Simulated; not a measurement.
# Ba2BiB: one candidate of a structure search, part 3 of 3

Aim: relax a trial structure of Ba2BiB and see where it ends.

DFT PBE, scalar-relativistic, plane waves, PAW. The steps go on from the part before.

### Step 4. Relaxing again on a mesh for the new cell

File input.yaml:

```yaml
crystal:
  lattice:
    - [4.1673586817, 0.0, 0.0]
    - [0.0, 2.5723441978, 6.1077257598]
    - [0.0, -2.5723441978, 6.1077257598]
  atoms:
    - { symbol: Ba, position: [0.0, 0.8633509526, 0.8633509526] }
    - { symbol: Ba, position: [0.5, 0.1572006362, 0.1572006362] }
    - { symbol: B, position: [0.5, 0.4262180337, 0.4262180337] }
    - { symbol: Bi, position: [0.0, 0.5532303775, 0.5532303775] }
basis:
  ecutwfc: 420
kpoints:
  mp_grid: { grid: [12, 10, 10] }
hamiltonian:
  xc: pbe
scf:
  occupations: { method: gaussian, width: 0.1 }
output:
  forces: true
  stress: true
  eigenvalues: true
  write_density: true
  write_potential: true
  elf: true
  volumetric_format: npy
relax:
  adjacent_minimum: "off"
  f_tol: 0.01
  max_steps: 80
  cell: { stress_tol: 0.05 }
```

Command:

```
$ dft run input.yaml --threads 1 --pin off --max-ram 2560MiB --backend cpu --events-out ev --progress --plain --runs-dir out
```

The program printed:

```text
Warning: RAYON_NUM_THREADS=1 ignored (pool sized by the plan → 1); use --threads N
Engine: dft, x86_64-unknown-linux-gnu
Pseudopotentials: kind: paw
Pseudopotential: Ba, paw, valence charge 10, recommended cutoff 420 eV (normal), Ba.paw
Pseudopotential: B, paw, valence charge 3, recommended cutoff 420 eV (normal), B.paw
Pseudopotential: Bi, paw, valence charge 15, recommended cutoff 420 eV (normal), Bi.paw
Functional definition: PBE
  parameter kappa = 0.804
  parameter beta = 0.06672455060314922
  exchange = pbe_x(kappa = kappa, mu = beta*pi^2/3)
  correlation = pbe_c(beta = beta)
Crystal: 4 atoms, lattice volume = 130.948 Å³
Basis set: ecut = 420 eV, 2545 PW (Γ), exchange–correlation on 60×90×90 points (8 copies of the dense FFT grid, shifted against one another)
Bands: 23, of which v1, the nominal top of the filled ones, is band 19 counted from 1 (18 counted from 0)
Symmetry: 4 space group operations
Space group: Amm2 (ITA 38), of the structure as read, at distance tolerance 5.1e-5 Å
k-points: 217 of 1200 (time reversal used)
Non-local potential: Ba, projectors of the file, l = 0: 3, l = 1: 2, l = 2: 2, l = 3: 2
Non-local potential: B, projectors of the file, l = 0: 2, l = 1: 2, l = 2: 1
Non-local potential: Bi, projectors of the file, l = 0: 2, l = 1: 2, l = 2: 2, l = 3: 2
PAW form: soft (Blöchl's): semilocal exchange-correlation on the pseudo side does not see the compensation charge
PAW one-centre angular grid: Ba, 194 points (default); XC on 64 Gauss nodes
PAW one-centre angular grid: B, 110 points (default); XC on 64 Gauss nodes
PAW one-centre angular grid: Bi, 590 points (default); XC on 64 Gauss nodes
Initial density: superposition of atomic densities (neutral atoms: chi_scale 0, normalization atom), corrected by the library's trained network
Initial wavefunctions: pseudopotential atomic-orbital guess
Functional: x = pbe(κ = 0.804, μ = 0.2195149727645171), c = pbe(β = 0.06672455060314922)
SCF iter   1: F=—  HF=-24451.483841 eV  |F-HF|=—  |Δ(HF+E_count)|=         —  Δρ=3.92e-3  dr2=7.64e-2  ethr=1.77e-3  ⟨swp⟩=7.2  Hψ=26154  notcnv=0
preconditioner: auto → Kerker (q_TF=auto, 2.220 Å⁻¹)  [metal: Δε(μ)=0.023 eV  Ē_g=9.992 eV  σ=0.100 eV  W_gap=0.13  n_scr=26 (ndim 8)  ℏωp=15.9 eV  f_vac=0.000  D(μ)=1.61/eV (n_scr^D=6)]
SCF iter   2: F=—  HF=-24451.473502 eV  |F-HF|=—  |Δ(HF+E_count)|=   1.03e-2  Δρ=2.30e-3  dr2=2.52e-2  ethr=2.01e-4  ⟨swp⟩=1.2  Hψ=6774  notcnv=0
SCF iter   3: F=—  HF=-24451.469216 eV  |F-HF|=—  |Δ(HF+E_count)|=   4.29e-3  Δρ=8.21e-4  dr2=3.68e-3  ethr=6.62e-5  ⟨swp⟩=2.0  Hψ=5475  notcnv=0
SCF iter   4: F=—  HF=-24451.468749 eV  |F-HF|=—  |Δ(HF+E_count)|=   4.66e-4  Δρ=2.54e-4  dr2=2.39e-4  ethr=9.68e-6  ⟨swp⟩=2.0  Hψ=6095  notcnv=0
SCF iter   5: F=—  HF=-24451.468762 eV  |F-HF|=—  |Δ(HF+E_count)|=   1.31e-5  Δρ=7.20e-5  dr2=2.24e-5  ethr=6.29e-7  ⟨swp⟩=2.1  Hψ=7158  notcnv=0
SCF iter   6: F=—  HF=-24451.468757 eV  |F-HF|=—  |Δ(HF+E_count)|=   5.47e-6  Δρ=2.29e-5  dr2=1.72e-6  ethr=5.89e-8  ⟨swp⟩=2.5  Hψ=8110  notcnv=0
SCF iter   7: F=—  HF=-24451.468757 eV  |F-HF|=—  |Δ(HF+E_count)|=   2.13e-8  Δρ=7.68e-6  dr2=2.12e-7  ethr=4.52e-9  ⟨swp⟩=2.6  Hψ=8941  notcnv=0
SCF iter   8: F=-24451.468757 eV  HF=-24451.468757 eV  |F-HF|=8.11e-10  |Δ(HF+E_count)|=   4.22e-9  Δρ=2.51e-6  dr2=1.53e-8  ethr=2.63e-10  ⟨swp⟩=11.6  Hψ=43824  notcnv=0
SCF 1 converged in 8 iterations: F = -24451.468757 eV  dr2 = 1.53e-8
relax step   1: F+E_penalty+E_count = -24451.46875670 eV  Δ(F+E_penalty+E_count) = +0.000e0 eV  max|allowed force component| = 1.790e-2 eV/Å  Δτ_max = 0.0000 Å  P = -0.010 GPa  Ω = 130.948 Å³  (8 SCF iters, dr2 threshold 1.00e-7 eV, accepted)
Crystal: 4 atoms, lattice volume = 130.919 Å³
Basis set: ecut = 420 eV, 2537 PW (Γ), exchange–correlation on 60×90×90 points (8 copies of the dense FFT grid, shifted against one another)
Initial density: handed on by an earlier stage of this run
Initial wavefunctions: those handed on with the density
iter 1 solved again at ethr=1.57e-6 eV; its pass at ethr=3.10e-3 eV (dr2=5.95e-4 eV) is discarded
SCF iter   1: F=—  HF=-24451.469088 eV  |F-HF|=—  |Δ(HF+E_count)|=         —  Δρ=3.35e-4  dr2=6.68e-4  ethr=1.57e-6  ⟨swp⟩=2.5  Hψ=29629  notcnv=0
preconditioner: auto → Kerker (q_TF=auto, 2.220 Å⁻¹)  [metal: Δε(μ)=0.017 eV  Ē_g=10.004 eV  σ=0.100 eV  W_gap=0.09  n_scr=26 (ndim 8)  ℏωp=15.9 eV  f_vac=0.000  D(μ)=1.74/eV (n_scr^D=8)]
SCF iter   2: F=—  HF=-24451.469003 eV  |F-HF|=—  |Δ(HF+E_count)|=   8.50e-5  Δρ=2.03e-4  dr2=2.55e-4  ethr=1.57e-6  ⟨swp⟩=1.2  Hψ=5040  notcnv=0
SCF iter   3: F=—  HF=-24451.468940 eV  |F-HF|=—  |Δ(HF+E_count)|=   6.32e-5  Δρ=4.78e-5  dr2=1.78e-5  ethr=6.72e-7  ⟨swp⟩=2.2  Hψ=6390  notcnv=0
SCF iter   4: F=—  HF=-24451.468931 eV  |F-HF|=—  |Δ(HF+E_count)|=   8.56e-6  Δρ=2.27e-5  dr2=1.37e-6  ethr=4.69e-8  ⟨swp⟩=2.2  Hψ=7835  notcnv=0
SCF iter   5: F=—  HF=-24451.468932 eV  |F-HF|=—  |Δ(HF+E_count)|=   1.22e-7  Δρ=7.50e-6  dr2=9.77e-8  ethr=3.60e-9  ⟨swp⟩=2.0  Hψ=7867  notcnv=0
SCF iter   6: F=-24451.468932 eV  HF=-24451.468932 eV  |F-HF|=3.29e-9  |Δ(HF+E_count)|=   4.16e-8  Δρ=2.03e-6  dr2=9.27e-9  ethr=5.27e-11  ⟨swp⟩=10.6  Hψ=41803  notcnv=0
SCF 2 converged in 6 iterations: F = -24451.468932 eV  dr2 = 9.27e-9
relax step   2: F+E_penalty+E_count = -24451.46893160 eV  Δ(F+E_penalty+E_count) = -1.749e-4 eV  max|allowed force component| = 1.470e-2 eV/Å  Δτ_max = 0.0079 Å  P = +0.019 GPa  Ω = 130.919 Å³  energy of the carried Pulay correction = +4.010e-6 eV  (6 SCF iters, dr2 threshold 2.00e-8 eV, accepted)
Crystal: 4 atoms, lattice volume = 130.964 Å³
iter 1 solved again at ethr=4.68e-8 eV; its pass at ethr=3.10e-3 eV (dr2=1.78e-5 eV) is discarded
SCF iter   1: F=—  HF=-24451.469010 eV  |F-HF|=—  |Δ(HF+E_count)|=         —  Δρ=8.48e-5  dr2=2.17e-5  ethr=4.68e-8  ⟨swp⟩=3.0  Hψ=29755  notcnv=0
preconditioner: auto → Kerker (q_TF=auto, 2.220 Å⁻¹)  [metal: Δε(μ)=0.016 eV  Ē_g=10.002 eV  σ=0.100 eV  W_gap=0.09  n_scr=26 (ndim 8)  ℏωp=15.9 eV  f_vac=0.000  D(μ)=1.76/eV (n_scr^D=8)]
SCF iter   2: F=—  HF=-24451.469004 eV  |F-HF|=—  |Δ(HF+E_count)|=   6.21e-6  Δρ=4.87e-5  dr2=9.27e-6  ethr=4.68e-8  ⟨swp⟩=2.2  Hψ=5721  notcnv=0
SCF iter   3: F=—  HF=-24451.469000 eV  |F-HF|=—  |Δ(HF+E_count)|=   3.59e-6  Δρ=1.44e-5  dr2=8.53e-7  ethr=2.44e-8  ⟨swp⟩=2.0  Hψ=5951  notcnv=0
SCF iter   4: F=—  HF=-24451.469000 eV  |F-HF|=—  |Δ(HF+E_count)|=   2.02e-7  Δρ=4.77e-6  dr2=5.46e-8  ethr=2.25e-9  ⟨swp⟩=2.1  Hψ=6574  notcnv=0
SCF iter   5: F=-24451.469000 eV  HF=-24451.469000 eV  |F-HF|=4.91e-10  |Δ(HF+E_count)|=   8.99e-9  Δρ=1.30e-6  dr2=4.17e-9  ethr=3.55e-11  ⟨swp⟩=9.3  Hψ=38706  notcnv=0
SCF 3 converged in 5 iterations: F = -24451.469000 eV  dr2 = 4.17e-9
relax step   3: F+E_penalty+E_count = -24451.46900015 eV  Δ(F+E_penalty+E_count) = -6.854e-5 eV  max|allowed force component| = 5.829e-3 eV/Å  Δτ_max = 0.0025 Å  P = +0.004 GPa  Ω = 130.964 Å³  energy of the carried Pulay correction = -2.146e-6 eV  (5 SCF iters, dr2 threshold 1.35e-8 eV, accepted)
Initial wavefunctions: pseudopotential atomic-orbital guess (no wavefunctions were taken with the density)
iter 1 solved again at ethr=8.20e-7 eV; its pass at ethr=3.10e-3 eV (dr2=3.12e-4 eV) is discarded
SCF iter   1: F=—  HF=-24451.469006 eV  |F-HF|=—  |Δ(HF+E_count)|=         —  Δρ=1.67e-5  dr2=2.52e-8  ethr=8.20e-7  ⟨swp⟩=3.1  Hψ=40173  notcnv=0
eigensolver tolerance schedule: the retry pair's looser diagonalisation over-reported the residual by 12350.44 of it (diagonalisation noise at an unbounded share of the residual, at the tolerance the schedule requests for it); recorded, not acted on — ethr = c·dr2/N_el stays at c = 1.0e-1
preconditioner: auto → Kerker (q_TF=auto, 2.220 Å⁻¹)  [metal: Δε(μ)=0.016 eV  Ē_g=10.003 eV  σ=0.100 eV  W_gap=0.09  n_scr=26 (ndim 8)  ℏωp=15.9 eV  f_vac=0.000  D(μ)=1.76/eV (n_scr^D=8)]
SCF iter   2: F=—  HF=-24451.469005 eV  |F-HF|=—  |Δ(HF+E_count)|=   3.15e-7  Δρ=8.42e-6  dr2=6.72e-9  ethr=6.64e-11  ⟨swp⟩=4.0  Hψ=16464  notcnv=0
SCF iter   3: F=—  HF=-24451.469006 eV  |F-HF|=—  |Δ(HF+E_count)|=   7.51e-7  Δρ=5.07e-6  dr2=2.87e-9  ethr=1.77e-11  ⟨swp⟩=2.0  Hψ=8048  notcnv=0
SCF iter   4: F=—  HF=-24451.469006 eV  |F-HF|=—  |Δ(HF+E_count)|=   4.29e-7  Δρ=3.63e-7  dr2=3.49e-10  ethr=7.56e-12  ⟨swp⟩=2.0  Hψ=8691  notcnv=0
SCF iter   5: F=—  HF=-24451.469006 eV  |F-HF|=—  |Δ(HF+E_count)|=  3.67e-10  Δρ=1.25e-7  dr2=5.38e-11  ethr=1.00e-12  ⟨swp⟩=2.7  Hψ=7857  notcnv=0
SCF iter   6: F=-24451.469006 eV  HF=-24451.469006 eV  |F-HF|=3.64e-12  |Δ(HF+E_count)|=  4.00e-11  Δρ=2.33e-8  dr2=1.59e-12  ethr=1.00e-12  ⟨swp⟩=7.0  Hψ=28683  notcnv=0
SCF 4 converged in 6 iterations: F = -24451.469006 eV  dr2 = 1.59e-12
relax step   4: F+E_penalty+E_count = -24451.46900639 eV  Δ(F+E_penalty+E_count) = -6.245e-6 eV  max|allowed force component| = 5.797e-3 eV/Å  Δτ_max = 0.0000 Å  P = +0.004 GPa  Ω = 130.964 Å³  stress off target by 2.26e-2 GPa  SCF on the basis re-selected at this cell (its energy is not comparable with the rows above)  (6 SCF iters)
basis re-selected at this cell: Δ(F+E_penalty+E_count) = -6.245e-6 eV, ΔP = +0.000 GPa vs the last step (what re-selecting the basis moved, of the pressure what is left beyond the Pulay correction that the steps carried, after the strain that the cell walked since its last selection, with what the two solves' SCF thresholds leave and, on support functions, any second-order correction that the steps lacked; it is no measure of the basis error at this ecutwfc). This SCF's stress stands 2.26e-2 GPa from its target on what of the cell is left free (relax.cell.stress_tol is 5.00e-2 GPa) and its largest allowed force component is 5.80e-3 eV/Å (relax.f_tol is 1.00e-2 eV/Å): within both
SCF converged after 6 iterations
Free energy (F): -24451.469006 eV
Harris-Foulkes:  -24451.469006 eV  (|F-HF|=3.64e-12)
Internal energy: -24451.460213 eV  (E = F + TS)
E sigma→0 (E₀):  -24451.464610 eV
Entropy (-TS):   -0.008794 eV (-2.198 meV/atom)
Fermi energy:    9.248220 eV
--- Per-component energies (eV) ---
  E_band       = -195.134384
  E_kinetic    = 681.609930
  E_local      = -2369.775077  (includes V_loc(G=0)·N_el)
  E_nonlocal   = 685.993127
  E_hartree    = 809.531205
  E_xc         = -516.963274
  E_vxc        = -450.702397  (∫ρ·V_xc dr)
  E_paw        = -21194.413753  (= ΣΔE_a)
  E_vpaw       = -361.321915  (= ΣTr[D̂ρ^β])
  E_aug_tail   = -0.000444  (compensation charges beyond the density's cutoff)
  E_ewald      = -2547.441928
  E_smearing   = -0.008794  (= −TS)
  E_closure    = 0.000000  (closes the sum)
  Σ components = -24451.469006   (vs F -24451.469006, Δ=0.00e0)
--- Forces (eV/Å), atoms counted from 1 ---
  atom   1  Ba    -0.00000000     0.00000000    -0.00579733
  atom   2  Ba     0.00000000    -0.00000000     0.00251411
  atom   3  B     -0.00000000     0.00000000    -0.00029295
  atom   4  Bi     0.00000000    -0.00000000     0.00357607
  max |Σ_I F_I| component: 9.25e-8 eV/Å
--- Stress (GPa, compression-positive) ---
        0.011757       0.000000      -0.000000
        0.000000       0.021692      -0.000000
       -0.000000      -0.000000      -0.022607
  P = ⅓ Tr σ = 0.0036 GPa (0.036 kbar)
--- Band table (eV; the first three rows and the last of 217) ---
  k-point 0: bands = ["-19.1427", "-18.9245", "-13.2706", "-13.2665", "-13.2398", "-13.2307", "-13.2246", "-4.7306", "-4.4753", "-4.2445", "-4.1519", "-4.0429", "-3.8521", "-1.9795", "4.0002", "7.1357", "7.5493", "7.9641", "8.8048", "10.3303", "10.3999", "10.7092", "11.5720"]
  k-point 1: bands = ["-19.1413", "-18.9254", "-13.2707", "-13.2665", "-13.2393", "-13.2308", "-13.2243", "-4.7177", "-4.5047", "-4.2395", "-4.1940", "-4.0368", "-3.8551", "-1.9135", "4.0388", "6.7727", "7.9284", "7.9290", "8.8592", "9.9945", "10.4122", "10.9935", "11.5079"]
  k-point 2: bands = ["-19.1376", "-18.9278", "-13.2710", "-13.2664", "-13.2382", "-13.2312", "-13.2237", "-4.6988", "-4.5799", "-4.2672", "-4.2260", "-4.0270", "-3.8631", "-1.7621", "4.1439", "6.4030", "7.8337", "8.2957", "8.8734", "9.7204", "10.4299", "11.2328", "11.2976"]
  k-point 216: bands = ["-19.0932", "-18.9051", "-13.2761", "-13.2462", "-13.2413", "-13.2378", "-13.2189", "-4.9986", "-4.6475", "-4.3542", "-4.1433", "-4.1229", "-4.0540", "-1.0180", "3.1707", "6.3682", "6.9967", "7.4546", "8.5959", "9.9266", "10.1529", "10.7007", "10.7137"]
--- Relaxed structure (3 steps of the walk, 3 accepted, 1 SCFs on fresh bases) ---
  F+E_penalty+E_count = -24451.46900639 eV   max|allowed force component| = 5.797e-3 eV/Å   (the final SCF, on the basis selected at the relaxed cell)
  cell:  # Å, volume = 130.9641 Å³
    - [4.165176546966706, -5.783900314679414e-19, 5.491845761786063e-19]
    - [4.478737454241918e-19, 2.5787756458128546, 6.096424295818415]
    - [1.1619079119792957e-18, -2.5787756458128546, 6.096424295818415]
  atoms:
    - { symbol: Ba, position: [-7.790418080064283e-20, 0.8638297280664233, 0.8638297280664233] }
    - { symbol: Ba, position: [0.5, 0.15685558559846424, 0.15685558559846424] }
    - { symbol: B, position: [0.5, 0.42599265923584284, 0.42599265923584284] }
    - { symbol: Bi, position: [-1.491280872253276e-20, 0.5533220270992697, 0.5533220270992697] }
```

Run time: 8.8 min. Hardware: 1 thread of Intel Xeon at 2.50GHz (Skylake/Cascade Lake), shared host; peak memory 0.85 GiB.

Step by step:

```
step  E - E(step 1) (eV/cell)  largest force component (eV/Å)  pressure (GPa)  volume (Å³)
   1                   0.0000                          0.0179           -0.01       130.95
   2                  -0.0002                          0.0147            0.02       130.92
   3                  -0.0002                          0.0058            0.00       130.96
   4                  -0.0002                          0.0058            0.00       130.96
```

Step 1 is the start. Step 4 repeats the geometry before it on a plane-wave basis chosen anew for that cell, so its energy need not be comparable with the rows above.

Lengths and angles in the start's conventional setting:

|  | before | after | change |
| --- | --- | --- | --- |
| a (Å) | 4.167 | 4.165 | -0.1 % |
| b (Å) | 5.145 | 5.158 | +0.3 % |
| c (Å) | 12.215 | 12.193 | -0.2 % |
| volume (Å³/atom) | 32.74 | 32.74 | 0.0 % |
| shortest distance (Å) | 2.598 | 2.598 | 0.0 % |
| space group (0.01 Å) | Amm2 | Amm2 | same |

The run keeps the 4 symmetry operations of the start, so it could not have lowered the symmetry.

The maps below are laid out on this run's own conventional cell (a, b, c = 4.165, 5.158, 12.193 Å).

Density in a lattice plane of the grid's cell (edges 4.17 and 12.19 Å, at 0.000 of the third edge), which holds Ba and B and Bi.

Ten even steps from ' ' (0.02 e/Å³) to '@' (8.08 e/Å³):
```
                
....          ..
  ..          ..
....          ..
                
                
                
++::          ::
@@++          ++
==..          ..
                
                
                
                
                
      ......    
      ..  ..    
      ......    
                
                
```
Columns run along the first of these edges and rows up along the second, over one cell in 8 and 20 even steps from the bottom left corner. Atoms in the plane (fractional): Ba at (1.00, 0.86), Ba at (0.50, 0.16), B at (0.50, 0.43), Bi at (1.00, 0.55).

ELF in the same plane.

Ten even steps from ' ' (0.01) to '@' (0.88):
```
@@##::  ..  ::##
--%%%%......%%%%
  **@@..  ..@@**
@@@@**      **@@
--::    ..    ::
------::..::----
++++++--..--++++
::====--..--====
--::==--::--==::
--====******====
====##**  **##==
..::****::****::
  ::**@@@@@@**::
  ....::--::....
    ..++##++..  
  ..%%@@++@@%%..
....@@**  **@@..
....++@@@@@@++..
..    --**--    
                
```
Columns run along the first of these edges and rows up along the second, over one cell in 8 and 20 even steps from the bottom left corner. Atoms in the plane (fractional): Ba at (1.00, 0.86), Ba at (0.50, 0.16), B at (0.50, 0.43), Bi at (1.00, 0.55).

Both are smooth fields of the valence electrons: close to the nuclei they are not physical.

Outside the cores ELF peaks at 0.90 beside B, off the lines to its neighbours, 0.9 Å from B; 0.73 in the shell around B, 0.8 Å from B; 0.64 beside Bi, off the lines to its neighbours, 1.6 Å from Bi.

### Step 5. Outcome

This closing draws on all 3 parts. Changes of volume or cell count from the first structure of part 1.

```
                              quantity                                                                       value
symmetry at the end (tolerance 0.05 Å)                                                   space group Amm2 (No. 38)
                     conventional cell  a = 4.165 Å, b = 5.158 Å, c = 12.193 Å, α = 90.00°, β = 90.00°, γ = 90.00°
                                volume                                                               32.74 Å³/atom
              energy over the elements                                                               +0.02 eV/atom
                       gap on the mesh                                                                none (metal)
```

What this shows: The space group Amm2 (No. 38) is kept, and the volume per atom shrinks by 7.3 % from the first guess. The formation energy of this structure is too near zero to say whether it is bound against the elements. No finished test with a distortion of lower symmetry is shown, so the end may be a saddle point. The runs treat Bi without spin-orbit coupling.
